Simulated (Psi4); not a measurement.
# C3H5Br (allyl bromide) at BLYP/6-31G(d) (spherical functions)

Aim: the energy change on altering one bond length of C3H5Br (allyl bromide) at BLYP/6-31G* (spherical functions), from 2 runs. 

The calculation is run with Psi4 1.11.

7 further runs of the same task are left out: 6 that didn't finish, 1 set aside as unsound or not needed.

## (1) The structure to begin with

C3H5Br has 9 atoms, charge 0, and is taken as a singlet. SMILES: `C=CCBr`. Geometry: relaxed at PBE0-D4/def2-TZVP. This is one conformer, not always the lowest.

Bond lengths: C1–C2 1.326 Å, C2–C3 1.478 Å, C3–Br4 1.962 Å, C1–H5 1.083 Å, C1–H6 1.085 Å, C2–H7 1.086 Å, C3–H8 1.088 Å, C3–H9 1.089 Å. Some angles: C1–C2–C3 123.4°, C2–C3–Br4 110.8°, C1–C2–H7 120.3°, C3–C2–H7 116.3°, C2–C1–H5 121.5°, C2–C1–H6 121.4°, C2–C3–H8 112.4°, C2–C3–H9 112.6°, Br4–C3–H8 106.1°, Br4–C3–H9 104.4°.

## (2) The energy at BLYP/6-31G(d) (spherical functions)

Contents of c3h5br.inp:

```
memory 2.2 GB

molecule {
  0 1
  C     -0.305200     1.320240    -0.458070
  C      0.342750     0.164230    -0.422840
  C      0.141850    -0.848590     0.635190
  Br    -0.595010    -2.504330    -0.115360
  H     -0.120070     2.048660    -1.238240
  H     -1.044080     1.578130     0.294020
  H      1.069630    -0.080720    -1.192280
  H     -0.565270    -0.521580     1.394200
  H      1.075430    -1.156050     1.103410
  symmetry c1
}

set {
  basis 6-31G*
  reference rks
  puream true
  e_convergence 1e-09
  d_convergence 1e-08
  scf_type pk
  dft_radial_points 99
  dft_spherical_points 590
}

E, wfn = energy('blyp', return_wfn=True)
oeprop(wfn, 'LOWDIN_CHARGES', 'DIPOLE', 'MAYER_INDICES')
```

The run is started by

```bash
$ psi4 -n 1 c3h5br.inp c3h5br.out
```

c3h5br.out:

```text
Psi4 1.11 release

   => Loading Basis Set <=

    Name: 6-31G*
    Role: ORBITAL
    Keyword: BASIS

         ---------------------------------------------------------
                                   SCF
                              RKS Reference
                        1 Threads,   2098 MiB Core
         ---------------------------------------------------------

  ==> Geometry <==

    Molecular point group: c1
    Full point group: C1

    Geometry (in Angstrom), charge = 0, multiplicity = 1:

       Center              X                  Y                   Z               Mass
    ------------   -----------------  -----------------  -----------------  -----------------
         C            0.064810390661     2.888495408779    -0.360629428492    12.000000000000
         C            0.712760390661     1.732485408779    -0.325399428492    12.000000000000
         C            0.511860390661     0.719665408779     0.732630571508    12.000000000000
         BR          -0.224999609339    -0.936074591221    -0.017919428492    78.918337600000
         H            0.249940390661     3.616915408779    -1.140799428492     1.007825032230
         H           -0.674069609339     3.146385408779     0.391460571508     1.007825032230
         H            1.439640390661     1.487535408779    -1.094839428492     1.007825032230
         H           -0.195259609339     1.046675408779     1.491640571508     1.007825032230
         H            1.445440390661     0.412205408779     1.200850571508     1.007825032230

  Running in c1 symmetry.

  Rotational constants: A =      0.64738  B =      0.06612  C =      0.06415 [cm^-1]
  Rotational constants: A =  19407.92740  B =   1982.30934  C =   1923.24582 [MHz]
  Nuclear repulsion =  218.624762310607196

  Charge       = 0
  Multiplicity = 1
  Electrons    = 58
  Nalpha       = 29
  Nbeta        = 29

  ==> Algorithm <==

  SCF Algorithm Type is PK.
  DIIS enabled.
  MOM disabled.
  Fractional occupation disabled.
  Guess Type is SAD.
  Energy threshold   = 1.00e-09
  Density threshold  = 1.00e-08
  Integral threshold = 1.00e-12

  ==> Primary Basis <==

  Basis Set: 6-31G*
    Blend: 6-31G*
    Number of shells: 40
    Number of basis functions: 84
    Number of Cartesian functions: 90
    Spherical Harmonics?: true
    Max angular momentum: 2

  ==> DFT Potential <==

   => LibXC <=

    Version 7.1.2

   => Composite Functional: BLYP <=

    BLYP GGA Exchange-Correlation Functional

    Deriv               =              1
    GGA                 =           TRUE
    Meta                =          FALSE

    Exchange Hybrid     =          FALSE
    MP2 Hybrid          =          FALSE

   => Exchange Functionals <=

    1.0000     XC_GGA_X_B88

   => Correlation Functionals <=

    1.0000     XC_GGA_C_LYP

   => LibXC Density Thresholds  <==

    XC_GGA_C_LYP:  1.00E-14
    XC_GGA_X_B88:  1.00E-15

   => Molecular Quadrature <=

    Radial Scheme          =       TREUTLER
    Pruning Scheme         =           NONE
    Nuclear Scheme         =       TREUTLER

    Blocking Scheme        =         OCTREE
    BS radius alpha        =              1
    Pruning alpha          =              1
    Radial Points          =             99
    Spherical Points       =            590
    Total Points           =         494036
    Total Blocks           =           3516
    Max Points             =            256
    Max Functions          =             81
    Weights Tolerance      =       1.00E-15

  ==> Integral Setup <==

  Using in-core PK algorithm.
   Calculation information:
      Number of atoms:                   9
      Number of AO shells:              40
      Number of primitives:            108
      Number of atomic orbitals:        90
      Number of basis functions:        84

      Integral cutoff                 1.00e-12
      Number of threads:                 1

  Performing in-core PK
  Using 12748470 doubles for integral storage.
  We computed 294275 shell quartets total.
  Whereas there are 336610 unique shell quartets.

  ==> DiskJK: Disk-Based J/K Matrices <==

    J tasked:                  Yes
    K tasked:                   No
    wK tasked:                  No
    Memory [MiB]:              670
    Schwarz Cutoff:          1E-12

  Cached 100.0% of DFT collocation blocks in 0.882 [GiB].

  Minimum eigenvalue in the overlap matrix is 4.7579210788E-03.
  Reciprocal condition number of the overlap matrix is 9.5913240543E-04.
    Using symmetric orthogonalization.

  ==> Pre-Iterations <==

  SCF Guess: Superposition of Atomic Densities via on-the-fly atomic UHF (no occupation information).

   -------------------------
    Irrep   Nso     Nmo
   -------------------------
     A         84      84
   -------------------------
    Total      84      84
   -------------------------

  ==> Iterations <==

                        Total Energy        Delta E     RMS |[F,P]|

   @RKS iter SAD: -2689.25650244754797   -2.68926e+03   0.00000e+00
   @RKS iter   1: -2690.48396396455200   -1.22746e+00   2.00272e-02 ADIIS/DIIS
   @RKS iter   2: -2690.16044370965437    3.23520e-01   2.13307e-02 ADIIS/DIIS
   @RKS iter   3: -2691.06756671444828   -9.07123e-01   3.21216e-03 ADIIS/DIIS
   @RKS iter   4: -2691.09543499982283   -2.78683e-02   1.39552e-03 ADIIS/DIIS
   @RKS iter   5: -2691.10090184376804   -5.46684e-03   7.36451e-04 ADIIS/DIIS
   @RKS iter   6: -2691.10286417104226   -1.96233e-03   2.19982e-04 ADIIS/DIIS
   @RKS iter   7: -2691.10306940925466   -2.05238e-04   2.53215e-05 DIIS
   @RKS iter   8: -2691.10307125296686   -1.84371e-06   1.02085e-05 DIIS
   @RKS iter   9: -2691.10307170645683   -4.53490e-07   1.77292e-06 DIIS
   @RKS iter  10: -2691.10307171832756   -1.18707e-08   2.00500e-07 DIIS
   @RKS iter  11: -2691.10307171854674   -2.19188e-10   4.66595e-08 DIIS
   @RKS iter  12: -2691.10307171855584   -9.09495e-12   5.66079e-09 DIIS
  Energy and wave function converged.

  ==> Post-Iterations <==

   Electrons on quadrature grid:
      Ntotal   =   57.9999993882 ; deviation = -6.118e-07

    Orbital Energies [Eh]
    ---------------------

    Doubly Occupied:

       1A   -481.076874     2A    -61.820895     3A    -55.750119
       4A    -55.745973     5A    -55.745897     6A     -9.971390
       7A     -9.933453     8A     -9.922683     9A     -8.395568
      10A     -6.278214    11A     -6.264501    12A     -6.264236
      13A     -2.464209    14A     -2.460671    15A     -2.460476
      16A     -2.450304    17A     -2.450302    18A     -0.749231
      19A     -0.686793    20A     -0.599721    21A     -0.508417
      22A     -0.433554    23A     -0.395943    24A     -0.372089
      25A     -0.339016    26A     -0.321773    27A     -0.241412
      28A     -0.229522    29A     -0.224736

    Virtual:

      30A     -0.048030    31A      0.009166    32A      0.084317
      33A      0.089477    34A      0.112452    35A      0.133639
      36A      0.153887    37A      0.224047    38A      0.260763
      39A      0.305496    40A      0.317390    41A      0.320200
      42A      0.348963    43A      0.431562    44A      0.456246
      45A      0.489558    46A      0.515173    47A      0.519626
      48A      0.558952    49A      0.574534    50A      0.595613
      51A      0.612204    52A      0.637224    53A      0.717377
      54A      0.752419    55A      0.776707    56A      0.798679
      57A      0.822558    58A      0.850000    59A      0.874256
      60A      0.926461    61A      1.018151    62A      1.085092
      63A      1.213112    64A      1.291584    65A      1.342567
      66A      1.461470    67A      1.645287    68A      1.681896
      69A      1.800726    70A      1.882937    71A      1.937252
      72A      1.987660    73A      2.132913    74A      2.158023
      75A      2.256540    76A      2.365237    77A      2.422229
      78A      2.683476    79A      2.775291    80A      4.598011
      81A      4.603954    82A      4.658423    83A      4.673528
      84A      4.827542

    Final Occupation by Irrep:
              A
    DOCC [    29 ]
    NA   [    29 ]
    NB   [    29 ]

  @RKS Final Energy: -2691.10307171855584

   => Energetics <=

    Nuclear Repulsion Energy =            218.6247623106071956
    One-Electron Energy =               -4173.2253139538215692
    Two-Electron Energy =                1372.8907975061595153
    DFT Exchange-Correlation Energy =    -109.3933175815011225
    Empirical Dispersion Energy =           0.0000000000000000
    VV10 Nonlocal Energy =                  0.0000000000000000
    Total Energy =                      -2691.1030717185558387

Computation Completed

Properties will be evaluated at   0.000000,   0.000000,   0.000000 [a0]

Properties computed using the SCF density matrix

 Multipole Moments:

 ------------------------------------------------------------------------------------
     Multipole            Electronic (a.u.)      Nuclear  (a.u.)        Total (a.u.)
 ------------------------------------------------------------------------------------

 L = 1.  Multiply by 2.5417464519 to convert [e a0] to [Debye]
 Dipole X            :         -3.7078542            4.0200005            0.3121463
 Dipole Y            :        -16.2515257           16.9904968            0.7389711
 Dipole Z            :         -0.6959206            0.9462674            0.2503468
 Magnitude           :                                                    0.8403494

 ------------------------------------------------------------------------------------

	total time  =         11 seconds =       0.18 minutes

Properties will be evaluated at   0.000000,   0.000000,   0.000000 [a0]
OEProp: No title given, name of density matrix used for the following properties is 'SCF density'

 Multipole Moments:

 ------------------------------------------------------------------------------------
     Multipole            Electronic (a.u.)      Nuclear  (a.u.)        Total (a.u.)
 ------------------------------------------------------------------------------------

 L = 1.  Multiply by 2.5417464519 to convert [e a0] to [Debye]
 Dipole X            :         -3.7078542            4.0200005            0.3121463
 Dipole Y            :        -16.2515257           16.9904968            0.7389711
 Dipole Z            :         -0.6959206            0.9462674            0.2503468
 Magnitude           :                                                    0.8403494

 ------------------------------------------------------------------------------------
  Lowdin Charges: (a.u.)
   Center  Symbol    Alpha    Beta     Spin     Total
       1     C     3.12127  3.12127  0.00000 -0.24253
       2     C     3.06530  3.06530  0.00000 -0.13060
       3     C     3.12765  3.12765  0.00000 -0.25530
       4    BR    17.52753 17.52753  0.00000 -0.05506
       5     H     0.43390  0.43390  0.00000  0.13220
       6     H     0.43638  0.43638  0.00000  0.12723
       7     H     0.43345  0.43345  0.00000  0.13310
       8     H     0.42810  0.42810  0.00000  0.14379
       9     H     0.42641  0.42641  0.00000  0.14717

  Total alpha = 29.00000, Total beta = 29.00000, Total charge =  0.00000

  Mayer Bond Indices:

  Irrep: 1 Size: 9 x 9

                 1                   2                   3                   4                   5

    1     0.00000000000000     1.96927568402429     0.02196796003311     0.06285256770919     0.93264853311781
    2     1.96927568402429     0.00000000000000     1.04805265522481     0.00951192570119     0.00099291094921
    3     0.02196796003311     1.04805265522481     0.00000000000000     0.95337329902916     0.01096219466087
    4     0.06285256770919     0.00951192570119     0.95337329902916     0.00000000000000     0.00247006602695
    5     0.93264853311781     0.00099291094921     0.01096219466087     0.00247006602695     0.00000000000000
    6     0.93109867360582    -0.00407550396362     0.00157424394298     0.00063214748398    -0.00981467054904
    7    -0.01090750272183     0.92654257856486    -0.01140643961006     0.00312742648965     0.00214411163697
    8     0.00263909324781    -0.00929172476608     0.92574315811535    -0.00660557040571     0.00040143839556
    9     0.01782965995093    -0.00871621821186     0.91912178291329    -0.00875565211429     0.00180219979186

                 6                   7                   8                   9

    1     0.93109867360582    -0.01090750272183     0.00263909324781     0.01782965995093
    2    -0.00407550396362     0.92654257856486    -0.00929172476608    -0.00871621821186
    3     0.00157424394298    -0.01140643961006     0.92574315811535     0.91912178291329
    4     0.00063214748398     0.00312742648965    -0.00660557040571    -0.00875565211429
    5    -0.00981467054904     0.00214411163697     0.00040143839556     0.00180219979186
    6     0.00000000000000     0.01625160506749     0.00706623298246     0.00019875058394
    7     0.01625160506749     0.00000000000000     0.01171535089913     0.00007983655048
    8     0.00706623298246     0.01171535089913     0.00000000000000    -0.01182606881896
    9     0.00019875058394     0.00007983655048    -0.01182606881896     0.00000000000000

  Atomic Valences:

 #  #
 Irrep: 1
      1:    3.927404668967132
      2:    3.932292307522803
      3:    3.869388854309524
      4:    1.016606209920133
      5:    0.941606784030181
      6:    0.942931479154013
      7:    0.937546966876699
      8:    0.919841909649564
      9:    0.909734290645388

    Psi4 run time: 0:00:10.09
```

It took 11 s on 1 thread of Intel Xeon 6975P-C (Granite Rapids), shared host; peak memory 1.3 GiB.

[end of part 1 of 2]
